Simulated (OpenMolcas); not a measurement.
# One shape, several levels: quartet C2H2FSi

Aim: a comparison of 6 runs (UHF/STO-3G, UB3LYP/6-31G*, U-r2SCAN/def2-SVPD, UM06-2X/def2-SVPD, USVWN5/def2-SVPD) of quartet C2H2FSi. 

The results are computed with OpenMolcas 26.06.

## (1) The structure to begin with

C2H2FSi has 6 atoms, charge 0, and is taken as a quartet. As SMILES of the parent species, `C#C[SiH]F`. The shape is that of a PBE0-D4/def2-TZVP optimisation. That shape belongs to the parent species and isn't relaxed for this state.

Bond lengths: C1–C2 1.209 Å, C2–Si3 1.806 Å, Si3–F4 1.599 Å, C1–H5 1.066 Å, Si3–H6 1.485 Å. Angles: C1–C2–Si3 173.2°, C2–Si3–F4 109.8°, C2–C1–H5 179.1°, C2–Si3–H6 111.2°, F4–Si3–H6 108.3°.

## (2) The energy at UHF/STO-3G (run 1)

calc.inp reads:

```
* C2H2FSi Hartree-Fock
>>> EXPORT MOLCAS_PRINT=2

&GATEWAY
  BASLIB=$CurrDir
  COORD
  6
  angstrom
  C        0.118100      -0.680000      -1.605700
  C        0.120400      -0.213700      -0.490100
  Si       0.338300       0.466700       1.168800
  F       -0.478000      -0.412300       2.226800
  H        0.100300      -1.089200      -2.590300
  H       -0.157100       1.864400       1.244300
  BASIS=STO-3G
  GROUP=NoSym

&SEWARD

&SCF
  UHF
  SPIN=4
  THRESHOLDS=1e-10 1e-07 1e-07 1e-05
  PRORBITALS=1 2
```

The basis set STO-3G is read from a file made from the Basis Set Exchange's data (not shown).

Started as:

```bash
$ export MOLCAS_MEM=1860
$ pymolcas calc.inp > calc.log
```

The log of the run:

```text
--- Start Module: gateway ---
[...]
--- Stop Module: gateway /rc=_RC_ALL_IS_WELL_ ---
--- Start Module: seward ---
[...]
      Basis functions           26
--- Stop Module: seward /rc=_RC_ALL_IS_WELL_ ---
--- Start Module: scf ---
[...]
       Convergence after  30 Iterations
[...]
::    Total SCF energy                               -459.2997637842
[...]
      Total spin, S                                     1.5172028187
[...]
      Total electronic charge=   37.000000
      Total            charge=   -0.000000
[...]
      Dipole Moment (debye):
      Origin of the operator (angstrom)=    0.0437   -0.0647    0.6645
                   X=  1.2054E+00               Y=  4.8182E-01               Z= -4.0802E-01           Total=  1.3607E+00
      Quadrupole Moment (debye*angstrom):
[...]
--- Stop Module: scf /rc=_RC_ALL_IS_WELL_ ---
[...]
```

Wall time 2.2 s (1 thread of Arm Neoverse V1, shared host); peak memory 0.37 GiB.

## (3) A single-point energy at UB3LYP/6-31G(d) (spherical functions) (run 2)

geom.xyz reads:

```xyz
6

C      0.118100    -0.680000    -1.605700
C      0.120400    -0.213700    -0.490100
Si     0.338300     0.466700     1.168800
F     -0.478000    -0.412300     2.226800
H      0.100300    -1.089200    -2.590300
H     -0.157100     1.864400     1.244300
```

calc.inp reads:

```
>>> EXPORT MOLCAS_PRINT=2
&gateway
baslib = $CurrDir
coord = geom.xyz
basis = 6-31Gs
group = NoSym
&seward
gridinput
Grid=UltraFine
End of Grid
&scf
uhf
spin = 4
ksdft = B3LYP
thresholds = 1e-10 1e-07 1e-07 1e-05
prorbitals = 1 2
```

The basis set 6-31G* is read from a file made from the Basis Set Exchange's data (not shown).

Started as:

```bash
$ export MOLCAS_MEM=1860
$ pymolcas calc.inp > calc.log
```

The log of the run:

```text
--- Start Module: gateway ---
[...]
--- Stop Module: gateway /rc=_RC_ALL_IS_WELL_ ---
--- Start Module: seward ---
[...]
      Basis functions           64
--- Stop Module: seward /rc=_RC_ALL_IS_WELL_ ---
[...]
--- Start Module: scf ---
[...]
       Convergence after  24 Iterations
[...]
::    Total KS-DFT energy                            -466.4953441856
[...]
      Total spin, S                                     1.5019324518
[...]
      Total electronic charge=   37.000000
      Total            charge=   -0.000000
[...]
      Dipole Moment (debye):
      Origin of the operator (angstrom)=    0.0437   -0.0647    0.6645
                   X=  5.2469E-01               Y=  1.1647E-02               Z= -2.4648E+00           Total=  2.5201E+00
      Quadrupole Moment (debye*angstrom):
[...]
--- Stop Module: scf /rc=_RC_ALL_IS_WELL_ ---
[...]
```

Run time: 30 s. Hardware: 1 thread of Arm Neoverse V1, shared host; peak memory 0.4 GiB.

Runs 3 to 5 aren't shown in full; the table further down has their settings and results.

## (4) A single-point energy at USVWN5/def2-SVPD (run 6)

job.input reads:

```
&GATEWAY
 BasLib = $CurrDir
 Coord
 6
 bohr
 C      0.22317666    -1.28501376    -3.03433324
 C      0.22752303    -0.40383447    -0.92615477
 Si     0.63929435     0.88193518     2.20871189
 F     -0.90328909    -0.77913408     4.20804213
 H      0.18953953    -2.05828969    -4.89495758
 H     -0.29687597     3.52320539     2.35138622
 Basis = def2-SVPD
 Group = NoSym

&SEWARD
 GridInput
 Grid=UltraFine
 End of Grid

&SCF
 UHF
 Spin = 4
 KSDFT = SVWN5
 Thresholds = 1e-10 1e-07 1e-07 1e-05
 PrOrbitals = 1 1
```

The basis set def2-SVPD is read from a file made from the Basis Set Exchange's data (not shown).

Started as:

```bash
$ export MOLCAS_MEM=1860
$ pymolcas job.input > job.log
```

The log of the run:

```text
--- Start Module: gateway ---
[...]
--- Stop Module: gateway /rc=_RC_ALL_IS_WELL_ ---
--- Start Module: seward ---
[...]
      Basis functions          103
--- Stop Module: seward /rc=_RC_ALL_IS_WELL_ ---
[...]
--- Start Module: scf ---
[...]
       Convergence after  26 Iterations
[...]
::    Total KS-DFT energy                            -463.7714101988
[...]
      Total spin, S                                     1.5009248734
[...]
      Total electronic charge=   37.000000
      Total            charge=   -0.000000
[...]
      Dipole Moment (debye):
      Origin of the operator (angstrom)=    0.0437   -0.0647    0.6645
                   X=  4.5944E-01               Y=  1.2584E-01               Z= -2.2913E+00           Total=  2.3403E+00
      Quadrupole Moment (debye*angstrom):
[...]
--- Stop Module: scf /rc=_RC_ALL_IS_WELL_ ---
[...]
```

It took 49 s on 1 thread of Arm Neoverse V1, shared host; peak memory 0.58 GiB.

## (5) All runs side by side

| run | level | integration grid | Cartesian functions | energy (Eh) | dipole moment (D) | HOMO energy (eV) | ⟨S²⟩ | wall time |
| --- | --- | --- | --- | --- | --- | --- | --- | --- |
| 1 | UHF/STO-3G | – | no | -459.299764 | 1.36 | -3.36 | 3.819 | 2.2 s |
| 2 | UB3LYP/6-31G* (spherical functions) | UltraFine | no | -466.495344 | 2.52 | -3.32 | 3.758 | 30 s |
| 3 | UB3LYP/6-31G* (Cartesian functions) | UltraFine | yes | -466.500306 | 2.54 | -3.33 | 3.758 | 34 s |
| 4 | U-r2SCAN/def2-SVPD | UltraFine | no | -466.180338 | 2.34 | -3.26 | 3.764 | 2.1 min |
| 5 | UM06-2X/def2-SVPD | UltraFine | no | -466.197925 | 2.39 | -4.80 | 3.760 | 2.1 min |
| 6 | USVWN5/def2-SVPD | UltraFine | no | -463.771410 | 2.34 | -3.03 | 3.754 | 49 s |

## (6) Outcome

| quantity | value |
| --- | --- |
| run 6: total energy | -463.77141 Eh |
| run 6: dipole moment | 2.34 D |
| run 6: HOMO energy (highest over α and β) | -3.03 eV |
| run 6: ⟨S²⟩ | 3.754 |

The dipole moment (its size) runs from 1.36 D (UHF/STO-3G) to 2.54 D (UB3LYP/6-31G*). The two ends differ in method and basis. Totals of different functionals can't be ranked against each other. In run 1 the basis is minimal, so the values are rough. All runs together took 6.1 min, the longest 2.1 min.
